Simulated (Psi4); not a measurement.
**SbH2I (SMILES [H][Sb]([H])[I]) at MP2/def2-SVP (core potential)**

Aim: the vertical ionisation energy of SbH2I at MP2/def2-SVP (core potential), from 2 runs. 

The results are computed with Psi4 1.11.

1 further run of the same task is left out (set aside as unsound or not needed).

## 1. The system as given

The species is SbH2I (4 atoms), meant as a singlet with charge 0. As SMILES, `[H][Sb]([H])[I]`. Geometry: a GFN2-xTB relaxation, a rough one for these elements and not checked as a minimum.

Bond lengths: Sb1–I4 2.695 Å, Sb1–H2 1.703 Å, Sb1–H3 1.702 Å. Angles: H2–Sb1–I4 90.5°, H3–Sb1–I4 90.6°, H2–Sb1–H3 88.0°.

## 2. The energy at MP2/def2-SVP (core potential)

File calc.dat:

```
memory 1600 MB

molecule {
  Sb     0.19486856     0.36078651     1.65976535
  H      2.79794740     0.31501734    -0.23139696
  H     -1.02969287     2.61980292    -0.27618347
  I     -1.96312309    -3.29560677    -1.15218492
  units au
  symmetry c1
}

set {
  basis           def2-SVP
  puream          true
  e_convergence   1e-09
  d_convergence   1e-08
  scf_type        pk
  num_frozen_docc 8
  mp2_type        conv
}

E, wfn = energy('mp2', return_wfn=True)
print_variables()
```

Started as:

```
psi4 calc.dat calc.out -n 1
```

calc.out:

```text
[...]
    !!!  WARNING: ECP capability is in beta. Please check occupations closely.  !!!
[...]
  Running in c1 symmetry.
[...]
  Nuclear repulsion =  135.698030097155169
[...]
  Multiplicity = 1
[...]
  Nalpha       = 25
  Nbeta        = 25
[...]
    Number of basis functions: 62
[...]
   @RHF iter   1:  -536.96580633707083   -5.40736e+00   6.81560e-03 DIIS/ADIIS
[...]
   @RHF iter  12:  -537.08870952459665   -3.52429e-12   4.81234e-09 DIIS
[...]
    Orbital Energies [Eh]
    ---------------------
    Doubly Occupied:
       1A     -7.723133     2A     -6.559333     3A     -5.578423
       4A     -5.568128     5A     -5.567757     6A     -4.631882
       7A     -4.627724     8A     -4.622935     9A     -2.273314
      10A     -2.269217    11A     -2.268844    12A     -2.258360
      13A     -2.258355    14A     -1.662956    15A     -1.660524
      16A     -1.655219    17A     -1.654171    18A     -1.649273
      19A     -0.894674    20A     -0.739294    21A     -0.486380
      22A     -0.447840    23A     -0.396657    24A     -0.363963
      25A     -0.346466
[...]
  @RHF Final Energy:  -537.08870952459665
   => Energetics <=
    Nuclear Repulsion Energy =            135.6980300971551685
    One-Electron Energy =               -1209.2438375797673871
    Two-Electron Energy =                 536.4570979580155381
    Total Energy =                       -537.0887095245966520
[...]
 Multipole Moments:
 ------------------------------------------------------------------------------------
     Multipole            Electronic (a.u.)      Nuclear  (a.u.)        Total (a.u.)
 ------------------------------------------------------------------------------------
 L = 1.  Multiply by 2.5417464519 to convert [e a0] to [Debye]
 Dipole X            :         -1.5430489            1.9610286            0.4179797
 Dipole Y            :         -2.5155712            3.2249229            0.7093516
 Dipole Z            :          2.5052836           -1.9338011            0.5714825
 Magnitude           :                                                    1.0022370
[...]
	SCS-MP2 Total Energy (a.u.)        :  -537.32137060364880
	SOS-MP2 Total Energy (a.u.)        :  -537.30026369129496
	SCSN-MP2 Total Energy (a.u.)       :  -537.20015402182457
[...]
	SOS-PI-MP2 Total Energy (a.u.)     :  -537.33552271907797
[...]
	MP2 Total Energy (a.u.)            :  -537.32832540057314
[...]
```

Run time: 2.4 s. Hardware: 1 thread of Intel Xeon 6975P-C (Granite Rapids), shared host; peak memory 0.25 GiB.

## 3. The doublet cation

File h2isb.xyz:

```xyz
4
H2ISb
Sb     0.103120     0.190920     0.878310
H      1.480610     0.166700    -0.122450
H     -0.544890     1.386340    -0.146150
I     -1.038840    -1.743960    -0.609710
```

File run.py:

```python
import psi4

psi4.set_memory('1600 MB')
psi4.set_num_threads(1)
psi4.set_output_file('h2isb.out', False)

with open('h2isb.xyz') as f:
    atoms = ''.join(f.readlines()[2:])
mol = psi4.geometry('1 2\n' + atoms + 'symmetry c1')

options = {'reference': 'uhf', 'puream': True, 'e_convergence': 1e-09, 'd_convergence': 1e-08, 'scf_type': 'pk', 'num_frozen_docc': 8, 'mp2_type': 'conv', 'maxiter': 200}
psi4.set_options(options)

E, wfn = psi4.energy("mp2/def2-SVP", return_wfn=True)
print(f'total energy {E:.8f} hartree = {E * 27.211386:.5f} eV')
```

Started as:

```
python run.py
```

h2isb.out:

```text
[...]
    !!!  WARNING: ECP capability is in beta. Please check occupations closely.  !!!
[...]
  Running in c1 symmetry.
[...]
  Nuclear repulsion =  135.698030044243723
[...]
  Multiplicity = 2
[...]
  Nalpha       = 25
  Nbeta        = 24
[...]
    Number of basis functions: 62
[...]
   @UHF iter   1:  -536.65368969212057   -5.06500e+00   6.03011e-03 DIIS/ADIIS
[...]
   @UHF iter  27:  -536.77254532508152   -8.07177e-12   3.98630e-09 DIIS
[...]
   @S^2 Observed:                7.619278165E-01
[...]
    Orbital Energies [Eh]
    ---------------------
    Alpha Occupied:
       1A     -8.014302     2A     -6.763011     3A     -5.875824
       4A     -5.859492     5A     -5.851173     6A     -4.837805
       7A     -4.829151     8A     -4.826018     9A     -2.567234
      10A     -2.564896    11A     -2.556508    12A     -2.545188
      13A     -2.544480    14A     -1.869435    15A     -1.864093
      16A     -1.860402    17A     -1.855999    18A     -1.850736
      19A     -1.186774    20A     -0.950716    21A     -0.704701
      22A     -0.686239    23A     -0.666541    24A     -0.618663
      25A     -0.581992
    Alpha Virtual:
[...]
  @UHF Final Energy:  -536.77254532508152
   => Energetics <=
    Nuclear Repulsion Energy =            135.6980300442437226
    One-Electron Energy =               -1197.1774417138276476
    Two-Electron Energy =                 524.7068663445023731
    Total Energy =                       -536.7725453250815235
  UHF NO Occupations:
  HONO-2 :   23  A 1.9976226
  HONO-1 :   24  A 1.9971367
[...]
 Multipole Moments:
 ------------------------------------------------------------------------------------
     Multipole            Electronic (a.u.)      Nuclear  (a.u.)        Total (a.u.)
 ------------------------------------------------------------------------------------
 L = 1.  Multiply by 2.5417464519 to convert [e a0] to [Debye]
 Dipole X            :         -1.7963518            1.9610286            0.1646768
 Dipole Y            :         -2.9486522            3.2249229            0.2762707
 Dipole Z            :          1.9856237           -1.9338011            0.0518225
 Magnitude           :                                                    0.3257752
[...]
	SCS-MP2 Total Energy (a.u.)        :  -536.98524850430965
	SOS-MP2 Total Energy (a.u.)        :  -536.96663036783048
	SCSN-MP2 Total Energy (a.u.)       :  -536.87084908569193
[...]
	SOS-PI-MP2 Total Energy (a.u.)     :  -536.99897787495536
[...]
	MP2 Total Energy (a.u.)            :  -536.99013727014346
[...]
```

Standard output:

```text
Memory set to   1.490 GiB by Python driver.
  Threads set to 1 by Python driver.
total energy -536.99013727 hartree = -14612.24590 eV
```

Run time: 2.9 s. Hardware: 1 thread of Intel Xeon 6975P-C (Granite Rapids), shared host; peak memory 0.26 GiB.

## 4. Results

At MP2/def2-SVP (core potential), 8 core orbitals frozen:

```
                                                                  quantity          value
                                               singlet SbH2I: total energy  -537.32833 Eh
                        singlet SbH2I: HOMO energy (Hartree–Fock orbitals)       -9.43 eV
                        singlet SbH2I: LUMO energy (Hartree–Fock orbitals)        1.06 eV
                      singlet SbH2I: HOMO–LUMO gap (Hartree–Fock orbitals)       10.49 eV
                singlet SbH2I: correlation energy (8 core orbitals frozen)     -239.6 mEh
                                              doublet cation: total energy  -536.99014 Eh
doublet cation: HOMO energy (Hartree–Fock orbitals) (highest over α and β)      -15.73 eV
 doublet cation: LUMO energy (Hartree–Fock orbitals) (lowest over α and β)       -7.67 eV
               doublet cation: correlation energy (8 core orbitals frozen)     -217.6 mEh
                         doublet cation: ⟨S²⟩ of the reference determinant          0.762
                        vertical ionisation energy (to the doublet cation)       9.203 eV
```

In words: Removing an electron at fixed nuclei costs 9.20 eV (212 kcal/mol).
